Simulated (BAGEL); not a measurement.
# HF/def2-TZVP (density fitting with qzvpp-jkfit) run of CH3LiO (SMILES [Li][O]C)

Aim: the electronic atomisation energy of CH3LiO at HF/def2-TZVP (density fitting with qzvpp-jkfit), from 5 runs. 

Program for the calculation: BAGEL 1.2.2.

26 further runs of the same task are left out: 4 that didn't finish, 22 set aside as unsound or not needed.

**1. The molecule**

CH3LiO: 6 atoms, total charge 0, spin state singlet. As SMILES, `[Li][O]C`. The coordinates come from a PBE0-D4/def2-TZVP relaxation.

Bond lengths: Li1–O2 1.576 Å, O2–C3 1.366 Å, C3–H4 1.105 Å, C3–H5 1.105 Å, C3–H6 1.105 Å. Angles: Li1–O2–C3 180.0°, O2–C3–H4 112.7°, O2–C3–H5 112.7°, O2–C3–H6 112.7°, H4–C3–H5 106.1°, H4–C3–H6 106.1°, H5–C3–H6 106.1°.

**2. A single-point energy at HF/def2-TZVP (density fitting with qzvpp-jkfit)**

File calc.json:

```json
{ "bagel": [

{
  "title": "molecule",
  "basis": "def2-tzvp.json",
  "df_basis": "qzvpp-jkfit",
  "angstrom": "true",
  "geometry": [
    { "atom": "Li", "xyz": [      -1.839400,      -1.015400,      -1.240600 ] },
    { "atom": "O", "xyz": [      -0.645300,      -0.365700,      -0.443200 ] },
    { "atom": "C", "xyz": [       0.389500,       0.197500,       0.247700 ] },
    { "atom": "H", "xyz": [       1.028500,      -0.554300,       0.746000 ] },
    { "atom": "H", "xyz": [       1.061700,       0.790000,      -0.399500 ] },
    { "atom": "H", "xyz": [       0.047100,       0.884000,       1.043500 ] }
  ]
},

{ "title": "hf" },

{ "title": "print", "file": "orbitals.molden", "orbitals": "true" }

]}
```

The basis set def2-TZVP is read from a file made from the Basis Set Exchange's data (not shown).

Started as:

```bash
$ BAGEL_NUM_THREADS=1 BAGEL calc.json > calc.out
```

What it wrote:

```text
* using 1 threads per process

  ===============================================================
  ===============================================================

  *** Geometry ***

  { "atom" : "Li", "xyz" : [     -3.475962,     -1.918828,     -2.344394 ] },
  { "atom" : "O", "xyz" : [     -1.219440,     -0.691073,     -0.837527 ] },
  { "atom" : "C", "xyz" : [      0.736048,      0.373221,      0.468085 ] },
  { "atom" : "H", "xyz" : [      1.943583,     -1.047475,      1.409736 ] },
  { "atom" : "H", "xyz" : [      2.006322,      1.492884,     -0.754946 ] },
  { "atom" : "H", "xyz" : [      0.089006,      1.670518,      1.971929 ] },

  Number of auxiliary basis functions:      257

  Since a DF basis is specified, we compute 2- and 3-index integrals:
    o Being stored without compression. Storage requirement is 0.018 GB

  Number of basis functions:       94
  Number of electrons      :       20

    * METHOD: MOLECULE                             0.09

  *** RHF ***

  === Nuclear Repulsion ===
    46.9230743400

      * DIIS with orbital gradients will be used.

  === RHF iteration (def2-tzvp.json) ===
      0       -121.65411276          0.03257013           0.02
      1       -121.74073926          0.02951960           0.02
      2       -121.98301843          0.00228048           0.02
[... 9 lines of this table left out ...]
     12       -121.98502540          0.00000001           0.02
    * SCF iteration converged.

    * Permanent dipole moment:
           (    1.624665,     0.883935,     1.084956) a.u.

    * METHOD: HF                                   0.36

    * METHOD: PRINT                                0.01

  ===============================================================
```

It took 0.85 s on 1 thread of Intel Xeon 6975P-C (Granite Rapids), shared host; peak memory 0.079 GiB.

**3. The C atom at the same level**

File hf.json:

```json
{ "bagel" : [

{
  "title" : "molecule",
  "basis" : "def2-tzvp.json",
  "df_basis" : "qzvpp-jkfit",
  "angstrom" : "true",
  "geometry" : [
    { "atom" : "C", "xyz" : [    0.000000,    0.000000,    0.000000 ] }
  ]
},
{ "title" : "uhf", "nopen" : 2 },
{ "title" : "print", "file" : "orbitals.molden", "orbitals" : "true" }

]}
```

The basis set def2-TZVP is read from a file made from the Basis Set Exchange's data (not shown).

Started as:

```bash
$ BAGEL_NUM_THREADS=1 BAGEL hf.json > hf.out
```

What it wrote:

```text
* using 1 threads per process

  ===============================================================
  ===============================================================

  *** Geometry ***

  { "atom" : "C", "xyz" : [      0.000000,      0.000000,      0.000000 ] },

  Number of auxiliary basis functions:       75

  Since a DF basis is specified, we compute 2- and 3-index integrals:
    o Being stored without compression. Storage requirement is 0.001 GB

  Number of basis functions:       31
  Number of electrons      :        6

    * METHOD: MOLECULE                             0.01

  *** Open-shell HF ***

  === Nuclear Repulsion ===
     0.0000000000

      * DIIS with orbital gradients will be used.

  === UHF iteration (def2-tzvp.json) ===
      0        -37.66644739          0.01239653           0.00
      1        -37.68811516          0.00513152           0.00
      2        -37.69154705          0.00221929           0.00
      3        -37.69245791          0.00019523           0.00
      4        -37.69247809          0.00003668           0.00
      5        -37.69247987          0.00000708           0.00
      6        -37.69247993          0.00000047           0.00
      7        -37.69247993          0.00000004           0.00
      8        -37.69247993          0.00000000           0.00
    * SCF iteration converged.

    * S^2 (UHF) is 2.0100

    * Permanent dipole moment:
           (    0.000000,     0.000000,    -0.000000) a.u.

    * METHOD: UHF                                  0.02

    * METHOD: PRINT                                0.00

  ===============================================================
```

Wall time 0.4 s (1 thread of Intel Xeon 6975P-C (Granite Rapids), shared host); peak memory 0.079 GiB.

**4. The H atom**

File hf.json:

```json
{ "bagel": [

{
  "title": "molecule",
  "basis": "def2-tzvp.json",
  "df_basis": "qzvpp-jkfit",
  "angstrom": true,
  "geometry": [
    { "atom": "H", "xyz": [    0.000000,    0.000000,    0.000000 ] }
  ]
},
{
  "title": "uhf",
  "nopen": 1
},
{
  "title": "print",
  "file": "orbitals.molden",
  "orbitals": true
}

]}
```

The basis set def2-TZVP is read from a file made from the Basis Set Exchange's data (not shown).

Run the same way, it converges to -0.49981 Eh (log not shown).

**5. The Li atom**

File calc.json:

```json
{ "bagel": [

{
  "title": "molecule",
  "basis": "def2-tzvp.json",
  "df_basis": "qzvpp-jkfit",
  "angstrom": true,
  "geometry": [
    { "atom": "Li", "xyz": [       0.000000,       0.000000,       0.000000 ] }
  ]
},

{
  "title": "uhf",
  "nopen": 1
},

{
  "title": "print",
  "file": "orbitals.molden",
  "orbitals": true
}

]}
```

The basis set def2-TZVP is read from a file made from the Basis Set Exchange's data (not shown).

Run the same way, it converges to -7.43268 Eh (log not shown).

**6. The O atom, same level**

File calc.json:

```json
{ "bagel": [

{
  "title": "molecule",
  "basis": "def2-tzvp.json",
  "df_basis": "qzvpp-jkfit",
  "angstrom": true,
  "geometry": [
    { "atom": "O", "xyz": [       0.000000,       0.000000,       0.000000 ] }
  ]
},

{
  "title": "uhf",
  "nopen": 2
},

{
  "title": "print",
  "file": "orbitals.molden",
  "orbitals": true
}

]}
```

The basis set def2-TZVP is read from a file made from the Basis Set Exchange's data (not shown).

Run the same way, it converges to -74.81562 Eh (log not shown).

**7. Outcome**

Level: HF/def2-TZVP (density fitting with qzvpp-jkfit).

| quantity | value |
| --- | --- |
| molecule: total energy | -121.98503 Eh |
| molecule: dipole moment | 5.45 D |
| molecule: HOMO energy | -9.34 eV |
| molecule: LUMO energy | 0.23 eV |
| molecule: HOMO–LUMO gap | 9.57 eV |
| C atom: total energy | -37.69248 Eh |
| C atom: dipole moment | 0.00 D |
| C atom: ⟨S²⟩ | 2.010 |
| H atom: total energy | -0.49981 Eh |
| H atom: dipole moment | 0.00 D |
| H atom: ⟨S²⟩ | 0.750 |
| Li atom: total energy | -7.43268 Eh |
| Li atom: dipole moment | 0.00 D |
| Li atom: ⟨S²⟩ | 0.750 |
| O atom: total energy | -74.81562 Eh |
| O atom: dipole moment | 0.00 D |
| O atom: ⟨S²⟩ | 2.008 |
| electronic atomisation energy | 14.825 eV |

What this shows: Taking the molecule apart into free atoms costs 14.83 eV (342 kcal/mol), before zero-point energy and without spin-orbit coupling. Hartree–Fock lacks the correlation of the bonding pairs, which as a rule makes this value much too low; in minimal bases other errors can mask that.
